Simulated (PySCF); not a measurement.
# GeClF2−, an adduct: interaction energy, part 2 of 4

PySCF 2.14.0. Atoms count from 0, parts from 1.

## 5. Coupled-cluster interaction energy: CCSD(T) and MP2, 2.58 Å

What the job is given:

```
{"job": {"kind": "intercc", "basis": "aug-cc-pVDZ", "basis_mid": "aug-cc-pVTZ", "basis_large": "aug-cc-pVQZ"}, "charge": -1, "multiplicity": 1, "parts": [{"atoms": "0-2", "charge": 0, "multiplicity": 1}, {"atoms": "3-3", "charge": -1, "multiplicity": 1}]}
F      0.183732    -0.080631    -1.306255
Ge     0.681187    -0.600952     0.350429
F     -0.824440    -0.015007     1.159371
Cl    -0.061517    -3.057227     0.107536
```

Level: CCSD(T)/aug-cc-pVDZ and MP2/aug-cc-pVTZ, aug-cc-pVQZ counterpoise interaction energy, frozen core, gas phase.

The program printed:

```text
part 1, own basis, geometry of the cluster: E = -2274.4385534608 (as before)

part 2, own basis, geometry of the cluster: E = -459.5737370343 (as before)

part 1, own basis, relaxed alone: E = -2274.4455183604 (as before)

part 2, own basis, relaxed alone: E = -459.5737370343 (as before)

cluster
final grid: 6248 points
cycle   1  E = -2734.0630784364  dE = -5.808e-02  |g| = 1.068e-01  |ddm| = 1.057e+00
cycle   2  E = -2734.0717197901  dE = -8.641e-03  |g| = 4.467e-02  |ddm| = 3.482e-01
cycle   3  E = -2734.0737992291  dE = -2.079e-03  |g| = 2.154e-02  |ddm| = 1.721e-01
cycle   4  E = -2734.0742724482  dE = -4.732e-04  |g| = 5.744e-03  |ddm| = 1.006e-01
cycle   5  E = -2734.0743014306  dE = -2.898e-05  |g| = 2.394e-03  |ddm| = 2.184e-02
cycle   6  E = -2734.0743039898  dE = -2.559e-06  |g| = 6.921e-04  |ddm| = 5.458e-03
cycle   7  E = -2734.0743042352  dE = -2.455e-07  |g| = 1.890e-04  |ddm| = 1.610e-03
cycle   8  E = -2734.0743042553  dE = -2.003e-08  |g| = 5.889e-05  |ddm| = 5.718e-04
cycle   9  E = -2734.0743042570  dE = -1.758e-09  |g| = 1.706e-05  |ddm| = 1.466e-04
cycle  10  E = -2734.0743042572  dE = -2.119e-10  |g| = 5.624e-06  |ddm| = 4.566e-05
converged SCF energy = -2734.0743042572

part 1 in the basis of the cluster
final grid: 6248 points
cycle   1  E = -2274.4387438263  dE = -1.862e-04  |g| = 2.671e-03  |ddm| = 3.019e-01
cycle   2  E = -2274.4387461502  dE = -2.324e-06  |g| = 4.527e-04  |ddm| = 2.870e-02
cycle   3  E = -2274.4387462026  dE = -5.246e-08  |g| = 1.888e-04  |ddm| = 3.638e-03
cycle   4  E = -2274.4387462062  dE = -3.535e-09  |g| = 2.023e-05  |ddm| = 3.758e-04
cycle   5  E = -2274.4387462063  dE = -1.155e-10  |g| = 1.062e-05  |ddm| = 5.677e-05
converged SCF energy = -2274.4387462063

part 2 in the basis of the cluster
final grid: 6248 points
cycle   1  E = -459.5735197388  dE = -3.223e-05  |g| = 1.261e-03  |ddm| = 5.217e-02
cycle   2  E = -459.5735203291  dE = -5.903e-07  |g| = 2.661e-04  |ddm| = 5.430e-03
cycle   3  E = -459.5735203745  dE = -4.538e-08  |g| = 1.263e-04  |ddm| = 1.237e-03
cycle   4  E = -459.5735203799  dE = -5.388e-09  |g| = 1.776e-05  |ddm| = 4.242e-04
cycle   5  E = -459.5735203802  dE = -3.495e-10  |g| = 1.490e-06  |ddm| = 1.509e-04
converged SCF energy = -459.5735203802

Interaction energy (kcal/mol)
  counterpoise      -42.123
  uncorrected       -43.975
  dispersion part     0.000
  deformation         2.554
  binding           -39.568

Decomposition of the uncorrected value (kcal/mol)
  electrostatic     -62.326
  Pauli              66.747
  orbital           -43.489
  dispersion          0.000
  correlation        -4.906

Charge of each part in the cluster: -0.221 -0.779
part 1, own basis, geometry of the cluster: E = -2274.4573636697 (as before)

part 2, own basis, geometry of the cluster: E = -459.5765936161 (as before)

part 1, own basis, relaxed alone: E = -2274.4647944360 (as before)

part 2, own basis, relaxed alone: E = -459.5765936161 (as before)

cluster
final grid: 6248 points
cycle   1  E = -2734.0847952947  dE = -5.814e-02  |g| = 1.113e-01  |ddm| = 1.022e+00
cycle   2  E = -2734.0935361478  dE = -8.741e-03  |g| = 4.618e-02  |ddm| = 4.527e-01
cycle   3  E = -2734.0956151623  dE = -2.079e-03  |g| = 2.265e-02  |ddm| = 2.064e-01
cycle   4  E = -2734.0961364904  dE = -5.213e-04  |g| = 6.145e-03  |ddm| = 1.362e-01
cycle   5  E = -2734.0961684287  dE = -3.194e-05  |g| = 2.520e-03  |ddm| = 2.879e-02
cycle   6  E = -2734.0961713105  dE = -2.882e-06  |g| = 7.767e-04  |ddm| = 6.958e-03
cycle   7  E = -2734.0961716026  dE = -2.920e-07  |g| = 1.890e-04  |ddm| = 2.003e-03
cycle   8  E = -2734.0961716260  dE = -2.345e-08  |g| = 4.998e-05  |ddm| = 6.589e-04
cycle   9  E = -2734.0961716273  dE = -1.260e-09  |g| = 1.985e-05  |ddm| = 1.552e-04
cycle  10  E = -2734.0961716275  dE = -1.978e-10  |g| = 6.811e-06  |ddm| = 5.386e-05
converged SCF energy = -2734.0961716275

part 1 in the basis of the cluster
final grid: 6248 points
cycle   1  E = -2274.4574128293  dE = -4.562e-05  |g| = 1.204e-03  |ddm| = 1.772e-01
cycle   2  E = -2274.4574133357  dE = -5.064e-07  |g| = 1.590e-04  |ddm| = 1.346e-02
cycle   3  E = -2274.4574133454  dE = -9.688e-09  |g| = 4.969e-05  |ddm| = 1.769e-03
cycle   4  E = -2274.4574133456  dE = -2.378e-10  |g| = 8.833e-06  |ddm| = 1.244e-04
converged SCF energy = -2274.4574133456

part 2 in the basis of the cluster
final grid: 6248 points
cycle   1  E = -459.5763661873  dE = -8.729e-06  |g| = 9.519e-04  |ddm| = 5.797e-02
cycle   2  E = -459.5763666187  dE = -4.313e-07  |g| = 2.711e-04  |ddm| = 4.583e-03
cycle   3  E = -459.5763666644  dE = -4.575e-08  |g| = 1.127e-04  |ddm| = 1.422e-03
cycle   4  E = -459.5763666718  dE = -7.364e-09  |g| = 9.478e-06  |ddm| = 7.218e-04
cycle   5  E = -459.5763666719  dE = -1.101e-10  |g| = 1.099e-06  |ddm| = 1.530e-04
converged SCF energy = -459.5763666719

Interaction energy (kcal/mol)
  counterpoise      -42.942
  uncorrected       -44.608
  dispersion part     0.000
  deformation         3.382
  binding           -39.560

Decomposition of the uncorrected value (kcal/mol)
  electrostatic     -62.016
  Pauli              66.452
  orbital           -43.623
  dispersion          0.000
  correlation        -5.422

Charge of each part in the cluster: -0.221 -0.779
part 1 in the basis of the cluster: E(HF) = -2274.316054248  E2 = -0.522185694  E(CCSD corr) = -0.528998053  (T) = -0.015803584
part 2 in the basis of the cluster: E(HF) = -459.563746669  E2 = -0.160423771  E(CCSD corr) = -0.171866225  (T) = -0.004383592
cluster: E(HF) = -2733.939853108  E2 = -0.684710410  E(CCSD corr) = -0.701346397  (T) = -0.020559225

Counterpoise interaction energy (kcal/mol)
  hf_small                 -37.683
  mp2_small                -39.002
  ccsd_small               -37.986
  ccsdt_small              -38.219
  hf_large                 -39.151
  mp2_large                -42.941
  hf_middle                -38.929
  mp2_middle               -42.123
  scs_mp2_large            -41.437
  mp2_limit                -43.377
  ccsdt_less_mp2             0.782
  ccsdt_limit_estimate     -42.595
  bsse_mp2_large             1.666
```

Wall time 6 min (1 thread of Arm Neoverse N1, shared host); peak memory 1.5 GiB.

Contacts at this geometry (a selection, picked against the atoms' radii; other short pairs can be missing):

| atoms | distance (Å) | kind (by distance and angle) | angle (°) |
| --- | --- | --- | --- |
| Ge1···Cl3 | 2.58 | inside the van der Waals sum | – |

Differences are taken before rounding.

| method | interaction energy (kcal/mol) | from CCSD(T), limit estimate (kcal/mol) |
| --- | --- | --- |
| HF/aug-cc-pVDZ | -37.68 | +4.91 |
| MP2/aug-cc-pVDZ | -39.00 | +3.59 |
| CCSD/aug-cc-pVDZ | -37.99 | +4.61 |
| CCSD(T)/aug-cc-pVDZ | -38.22 | +4.38 |
| HF/aug-cc-pVQZ | -39.15 | +3.44 |
| MP2/aug-cc-pVQZ | -42.94 | -0.35 |
| SCS-MP2/aug-cc-pVQZ | -41.44 | +1.16 |
| MP2, extrapolated | -43.38 | -0.78 |
| CCSD(T), limit estimate | -42.59 | 0 |

These energies keep the parts at their geometry in the cluster; deforming them to it costs 3.38 kcal/mol (MP2).

## 6. Coupled-cluster interaction energy: CCSD(T) and MP2, 2.23 Å

The job, as its differences from that of step 5:

```diff
@@ -4,2 +4,2 @@
 F     -0.824440    -0.015007     1.159371
-Cl    -0.061517    -3.057227     0.107536
+Cl     0.039761    -2.722280     0.140658
```

With the program's defaults for keys left out, this is: CCSD(T)/aug-cc-pVDZ and MP2/aug-cc-pVTZ, aug-cc-pVQZ counterpoise interaction energy, frozen core, gas phase.

The program printed:

```text
part 1, own basis, geometry of the cluster: E = -2274.4385534608 (as before)

part 2, own basis, geometry of the cluster: E = -459.5737370343 (as before)

part 1, own basis, relaxed alone: E = -2274.4455183604 (as before)

part 2, own basis, relaxed alone: E = -459.5737370343 (as before)

cluster
final grid: 6248 points
cycle   1  E = -2734.0571137060  dE = -1.138e-01  |g| = 1.528e-01  |ddm| = 1.626e+00
cycle   2  E = -2734.0724075786  dE = -1.529e-02  |g| = 6.304e-02  |ddm| = 5.436e-01
cycle   3  E = -2734.0755498027  dE = -3.142e-03  |g| = 2.842e-02  |ddm| = 2.205e-01
cycle   4  E = -2734.0763473286  dE = -7.975e-04  |g| = 7.159e-03  |ddm| = 1.456e-01
cycle   5  E = -2734.0763881055  dE = -4.078e-05  |g| = 2.661e-03  |ddm| = 2.733e-02
cycle   6  E = -2734.0763921528  dE = -4.047e-06  |g| = 6.851e-04  |ddm| = 8.216e-03
cycle   7  E = -2734.0763924355  dE = -2.827e-07  |g| = 2.622e-04  |ddm| = 2.028e-03
cycle   8  E = -2734.0763924602  dE = -2.468e-08  |g| = 7.976e-05  |ddm| = 5.431e-04
cycle   9  E = -2734.0763924633  dE = -3.138e-09  |g| = 1.852e-05  |ddm| = 2.057e-04
cycle  10  E = -2734.0763924636  dE = -2.406e-10  |g| = 5.682e-06  |ddm| = 5.098e-05
converged SCF energy = -2734.0763924636

part 1 in the basis of the cluster
final grid: 6248 points
cycle   1  E = -2274.4388106423  dE = -2.507e-04  |g| = 3.154e-03  |ddm| = 3.574e-01
cycle   2  E = -2274.4388136972  dE = -3.055e-06  |g| = 5.815e-04  |ddm| = 3.649e-02
cycle   3  E = -2274.4388137697  dE = -7.254e-08  |g| = 2.520e-04  |ddm| = 4.823e-03
cycle   4  E = -2274.4388137760  dE = -6.273e-09  |g| = 2.606e-05  |ddm| = 6.138e-04
cycle   5  E = -2274.4388137761  dE = -1.683e-10  |g| = 1.378e-05  |ddm| = 8.440e-05
converged SCF energy = -2274.4388137761

part 2 in the basis of the cluster
final grid: 6248 points
cycle   1  E = -459.5735196392  dE = -4.110e-05  |g| = 1.391e-03  |ddm| = 7.209e-02
cycle   2  E = -459.5735203049  dE = -6.657e-07  |g| = 2.767e-04  |ddm| = 7.555e-03
cycle   3  E = -459.5735203534  dE = -4.847e-08  |g| = 1.322e-04  |ddm| = 1.432e-03
cycle   4  E = -459.5735203589  dE = -5.457e-09  |g| = 1.948e-05  |ddm| = 3.915e-04
cycle   5  E = -459.5735203593  dE = -4.236e-10  |g| = 1.660e-06  |ddm| = 1.609e-04
converged SCF energy = -459.5735203593

Interaction energy (kcal/mol)
  counterpoise      -43.596
  uncorrected       -46.722
  dispersion part     0.000
  deformation         2.554
  binding           -41.042

Decomposition of the uncorrected value (kcal/mol)
  electrostatic    -124.727
  Pauli             167.850
  orbital           -83.506
  dispersion          0.000
  correlation        -6.339

Charge of each part in the cluster: -0.303 -0.697
part 1, own basis, geometry of the cluster: E = -2274.4573636697 (as before)

part 2, own basis, geometry of the cluster: E = -459.5765936161 (as before)

part 1, own basis, relaxed alone: E = -2274.4647944360 (as before)

part 2, own basis, relaxed alone: E = -459.5765936161 (as before)

cluster
final grid: 6248 points
cycle   1  E = -2734.0790812093  dE = -1.139e-01  |g| = 1.582e-01  |ddm| = 1.826e+00
cycle   2  E = -2734.0944885845  dE = -1.541e-02  |g| = 6.559e-02  |ddm| = 5.447e-01
cycle   3  E = -2734.0976128896  dE = -3.124e-03  |g| = 2.944e-02  |ddm| = 2.453e-01
cycle   4  E = -2734.0984881301  dE = -8.752e-04  |g| = 7.664e-03  |ddm| = 1.641e-01
cycle   5  E = -2734.0985310309  dE = -4.290e-05  |g| = 3.122e-03  |ddm| = 3.349e-02
cycle   6  E = -2734.0985355993  dE = -4.568e-06  |g| = 7.862e-04  |ddm| = 1.082e-02
cycle   7  E = -2734.0985359871  dE = -3.879e-07  |g| = 2.315e-04  |ddm| = 2.781e-03
cycle   8  E = -2734.0985360131  dE = -2.596e-08  |g| = 9.203e-05  |ddm| = 7.024e-04
cycle   9  E = -2734.0985360161  dE = -3.031e-09  |g| = 2.235e-05  |ddm| = 2.327e-04
cycle  10  E = -2734.0985360164  dE = -2.919e-10  |g| = 6.609e-06  |ddm| = 7.010e-05
converged SCF energy = -2734.0985360164

part 1 in the basis of the cluster
final grid: 6248 points
cycle   1  E = -2274.4574305740  dE = -6.124e-05  |g| = 1.434e-03  |ddm| = 2.885e-01
cycle   2  E = -2274.4574312070  dE = -6.330e-07  |g| = 2.048e-04  |ddm| = 1.872e-02
cycle   3  E = -2274.4574312186  dE = -1.164e-08  |g| = 8.914e-05  |ddm| = 2.281e-03
cycle   4  E = -2274.4574312193  dE = -6.330e-10  |g| = 9.198e-06  |ddm| = 2.061e-04
converged SCF energy = -2274.4574312193

part 2 in the basis of the cluster
final grid: 6248 points
cycle   1  E = -459.5763604467  dE = -1.037e-05  |g| = 9.893e-04  |ddm| = 7.766e-02
cycle   2  E = -459.5763608965  dE = -4.498e-07  |g| = 2.773e-04  |ddm| = 6.326e-03
cycle   3  E = -459.5763609438  dE = -4.724e-08  |g| = 1.154e-04  |ddm| = 1.530e-03
cycle   4  E = -459.5763609513  dE = -7.534e-09  |g| = 1.076e-05  |ddm| = 7.554e-04
cycle   5  E = -459.5763609514  dE = -1.469e-10  |g| = 1.085e-06  |ddm| = 1.833e-04
converged SCF energy = -459.5763609514

Interaction energy (kcal/mol)
  counterpoise      -45.191
  uncorrected       -47.893
  dispersion part     0.000
  deformation         3.382
  binding           -41.810

Decomposition of the uncorrected value (kcal/mol)
  electrostatic    -124.053
  Pauli             167.074
  orbital           -83.695
  dispersion          0.000
  correlation        -7.220

Charge of each part in the cluster: -0.303 -0.697
part 1 in the basis of the cluster: E(HF) = -2274.316225918  E2 = -0.523027594  E(CCSD corr) = -0.529809787  (T) = -0.015890273
part 2 in the basis of the cluster: E(HF) = -459.563784718  E2 = -0.161372753  E(CCSD corr) = -0.172906228  (T) = -0.004538779
cluster: E(HF) = -2733.939470676  E2 = -0.684647813  E(CCSD corr) = -0.701005415  (T) = -0.020212155

Counterpoise interaction energy (kcal/mol)
  hf_small                 -37.312
  mp2_small                -37.467
  ccsd_small               -36.238
  ccsdt_small              -36.102
  hf_large                 -40.627
  mp2_large                -45.191
  hf_middle                -40.197
  mp2_middle               -43.596
  scs_mp2_large            -43.003
  mp2_limit                -46.041
  ccsdt_less_mp2             1.365
  ccsdt_limit_estimate     -44.677
  bsse_mp2_large             2.702
```

Wall time 5.9 min (1 thread of Arm Neoverse N1, shared host); peak memory 1.5 GiB.

Contacts at this geometry (a selection, picked against the atoms' radii; other short pairs can be missing):

| atoms | distance (Å) | kind (by distance and angle) | angle (°) |
| --- | --- | --- | --- |
| Ge1···Cl3 | 2.23 | bonding distance | – |

Differences are taken before rounding.

| method | interaction energy (kcal/mol) | from CCSD(T), limit estimate (kcal/mol) |
| --- | --- | --- |
| HF/aug-cc-pVDZ | -37.31 | +7.36 |
| MP2/aug-cc-pVDZ | -37.47 | +7.21 |
| CCSD/aug-cc-pVDZ | -36.24 | +8.44 |
| CCSD(T)/aug-cc-pVDZ | -36.10 | +8.57 |
| HF/aug-cc-pVQZ | -40.63 | +4.05 |
| MP2/aug-cc-pVQZ | -45.19 | -0.51 |
| SCS-MP2/aug-cc-pVQZ | -43.00 | +1.67 |
| MP2, extrapolated | -46.04 | -1.36 |
| CCSD(T), limit estimate | -44.68 | 0 |

These energies keep the parts at their geometry in the cluster; deforming them to it costs 3.38 kcal/mol (MP2).

At this geometry Ge1 and Cl3 of different parts are bonded (2.23 Å), so this energy is that of a chemical bond rather than of a weak contact.

## 7. Coupled-cluster interaction energy: CCSD(T) and MP2, 2.93 Å

The job, as its differences from that of step 6:

```diff
@@ -4,2 +4,2 @@
 F     -0.824440    -0.015007     1.159371
-Cl     0.039761    -2.722280     0.140658
+Cl    -0.162794    -3.392173     0.074414
```

Level: CCSD(T)/aug-cc-pVDZ and MP2/aug-cc-pVTZ, aug-cc-pVQZ counterpoise interaction energy, frozen core, gas phase.

The program printed:

```text
part 1, own basis, geometry of the cluster: E = -2274.4385534608 (as before)

part 2, own basis, geometry of the cluster: E = -459.5737370343 (as before)

part 1, own basis, relaxed alone: E = -2274.4455183604 (as before)

part 2, own basis, relaxed alone: E = -459.5737370343 (as before)

cluster
final grid: 6248 points
cycle   1  E = -2734.0549873495  dE = -3.005e-02  |g| = 7.561e-02  |ddm| = 7.117e-01
cycle   2  E = -2734.0596510979  dE = -4.664e-03  |g| = 3.160e-02  |ddm| = 2.249e-01
cycle   3  E = -2734.0608380326  dE = -1.187e-03  |g| = 1.657e-02  |ddm| = 1.202e-01
cycle   4  E = -2734.0611003865  dE = -2.624e-04  |g| = 5.366e-03  |ddm| = 6.625e-02
cycle   5  E = -2734.0611232948  dE = -2.291e-05  |g| = 2.026e-03  |ddm| = 1.841e-02
cycle   6  E = -2734.0611257423  dE = -2.447e-06  |g| = 5.274e-04  |ddm| = 5.623e-03
cycle   7  E = -2734.0611259069  dE = -1.646e-07  |g| = 1.385e-04  |ddm| = 1.402e-03
cycle   8  E = -2734.0611259208  dE = -1.384e-08  |g| = 3.027e-05  |ddm| = 4.967e-04
cycle   9  E = -2734.0611259216  dE = -8.295e-10  |g| = 9.926e-06  |ddm| = 1.042e-04
converged SCF energy = -2734.0611259216

part 1 in the basis of the cluster
final grid: 6248 points
cycle   1  E = -2274.4387016411  dE = -1.457e-04  |g| = 2.262e-03  |ddm| = 2.489e-01
cycle   2  E = -2274.4387033292  dE = -1.688e-06  |g| = 3.609e-04  |ddm| = 2.284e-02
cycle   3  E = -2274.4387033644  dE = -3.523e-08  |g| = 1.483e-04  |ddm| = 2.830e-03
cycle   4  E = -2274.4387033666  dE = -2.166e-09  |g| = 1.661e-05  |ddm| = 2.728e-04
cycle   5  E = -2274.4387033667  dE = -9.095e-11  |g| = 8.518e-06  |ddm| = 4.610e-05
converged SCF energy = -2274.4387033667

part 2 in the basis of the cluster
final grid: 6248 points
cycle   1  E = -459.5735237180  dE = -2.364e-05  |g| = 1.083e-03  |ddm| = 4.774e-02
cycle   2  E = -459.5735242040  dE = -4.859e-07  |g| = 2.483e-04  |ddm| = 5.327e-03
cycle   3  E = -459.5735242450  dE = -4.098e-08  |g| = 1.164e-04  |ddm| = 1.125e-03
cycle   4  E = -459.5735242501  dE = -5.135e-09  |g| = 1.467e-05  |ddm| = 4.516e-04
cycle   5  E = -459.5735242503  dE = -2.370e-10  |g| = 1.466e-06  |ddm| = 1.160e-04
converged SCF energy = -459.5735242503

Interaction energy (kcal/mol)
  counterpoise      -33.163
  uncorrected       -34.430
  dispersion part     0.000
  deformation         2.554
  binding           -30.609

Decomposition of the uncorrected value (kcal/mol)
  electrostatic     -34.269
  Pauli              26.189
  orbital           -22.711
  dispersion          0.000
  correlation        -3.638

Charge of each part in the cluster: -0.146 -0.854
part 1, own basis, geometry of the cluster: E = -2274.4573636697 (as before)

part 2, own basis, geometry of the cluster: E = -459.5765936161 (as before)

part 1, own basis, relaxed alone: E = -2274.4647944360 (as before)

part 2, own basis, relaxed alone: E = -459.5765936161 (as before)

cluster
final grid: 6248 points
cycle   1  E = -2734.0766411500  dE = -3.013e-02  |g| = 8.024e-02  |ddm| = 6.145e-01
cycle   2  E = -2734.0813910303  dE = -4.750e-03  |g| = 3.259e-02  |ddm| = 3.910e-01
cycle   3  E = -2734.0825855227  dE = -1.194e-03  |g| = 1.760e-02  |ddm| = 1.549e-01
cycle   4  E = -2734.0828735127  dE = -2.880e-04  |g| = 5.840e-03  |ddm| = 1.026e-01
cycle   5  E = -2734.0829001770  dE = -2.666e-05  |g| = 2.103e-03  |ddm| = 2.857e-02
cycle   6  E = -2734.0829028629  dE = -2.686e-06  |g| = 5.976e-04  |ddm| = 7.426e-03
cycle   7  E = -2734.0829030559  dE = -1.929e-07  |g| = 1.569e-04  |ddm| = 1.771e-03
cycle   8  E = -2734.0829030730  dE = -1.715e-08  |g| = 3.732e-05  |ddm| = 5.828e-04
cycle   9  E = -2734.0829030739  dE = -9.118e-10  |g| = 1.552e-05  |ddm| = 1.296e-04
converged SCF energy = -2734.0829030739

part 1 in the basis of the cluster
final grid: 6248 points
cycle   1  E = -2274.4574015999  dE = -3.577e-05  |g| = 1.078e-03  |ddm| = 1.303e-01
cycle   2  E = -2274.4574020251  dE = -4.252e-07  |g| = 1.409e-04  |ddm| = 1.009e-02
cycle   3  E = -2274.4574020333  dE = -8.231e-09  |g| = 3.488e-05  |ddm| = 1.334e-03
cycle   4  E = -2274.4574020334  dE = -1.264e-10  |g| = 8.066e-06  |ddm| = 9.061e-05
converged SCF energy = -2274.4574020334

part 2 in the basis of the cluster
final grid: 6248 points
cycle   1  E = -459.5763754788  dE = -7.191e-06  |g| = 9.058e-04  |ddm| = 3.806e-02
cycle   2  E = -459.5763758861  dE = -4.073e-07  |g| = 2.612e-04  |ddm| = 4.438e-03
cycle   3  E = -459.5763759295  dE = -4.340e-08  |g| = 1.091e-04  |ddm| = 1.439e-03
cycle   4  E = -459.5763759365  dE = -7.016e-09  |g| = 8.457e-06  |ddm| = 7.249e-04
cycle   5  E = -459.5763759366  dE = -8.174e-11  |g| = 1.222e-06  |ddm| = 1.194e-04
converged SCF energy = -459.5763759366

Interaction energy (kcal/mol)
  counterpoise      -33.630
  uncorrected       -34.620
  dispersion part     0.000
  deformation         3.382
  binding           -30.248

Decomposition of the uncorrected value (kcal/mol)
  electrostatic     -34.280
  Pauli              26.262
  orbital           -22.836
  dispersion          0.000
  correlation        -3.766

Charge of each part in the cluster: -0.146 -0.854
part 1 in the basis of the cluster: E(HF) = -2274.315899890  E2 = -0.521662792  E(CCSD corr) = -0.528498620  (T) = -0.015738989
part 2 in the basis of the cluster: E(HF) = -459.563722872  E2 = -0.159927259  E(CCSD corr) = -0.171344799  (T) = -0.004298890
cluster: E(HF) = -2733.927693230  E2 = -0.683783649  E(CCSD corr) = -0.700789464  (T) = -0.020587691

Counterpoise interaction energy (kcal/mol)
  hf_small                 -30.165
  mp2_small                -31.541
  ccsd_small               -30.758
  ccsdt_small              -31.103
  hf_large                 -30.826
  mp2_large                -33.630
  hf_middle                -30.684
  mp2_middle               -33.163
  scs_mp2_large            -32.615
  mp2_limit                -33.867
  ccsdt_less_mp2             0.438
  ccsdt_limit_estimate     -33.429
  bsse_mp2_large             0.990
```

Run time: 6 min. Hardware: 1 thread of Arm Neoverse N1, shared host; peak memory 1.5 GiB.

Contacts at this geometry (a selection, picked against the atoms' radii; other short pairs can be missing):

| atoms | distance (Å) | kind (by distance and angle) | angle (°) |
| --- | --- | --- | --- |
| Ge1···Cl3 | 2.93 | inside the van der Waals sum | – |

Differences are taken before rounding.

| method | interaction energy (kcal/mol) | from CCSD(T), limit estimate (kcal/mol) |
| --- | --- | --- |
| HF/aug-cc-pVDZ | -30.16 | +3.26 |
| MP2/aug-cc-pVDZ | -31.54 | +1.89 |
| CCSD/aug-cc-pVDZ | -30.76 | +2.67 |
| CCSD(T)/aug-cc-pVDZ | -31.10 | +2.33 |
| HF/aug-cc-pVQZ | -30.83 | +2.60 |
| MP2/aug-cc-pVQZ | -33.63 | -0.20 |
| SCS-MP2/aug-cc-pVQZ | -32.61 | +0.81 |
| MP2, extrapolated | -33.87 | -0.44 |
| CCSD(T), limit estimate | -33.43 | 0 |

These energies keep the parts at their geometry in the cluster; deforming them to it costs 3.38 kcal/mol (MP2).

(Continued in part 3 of 4.)
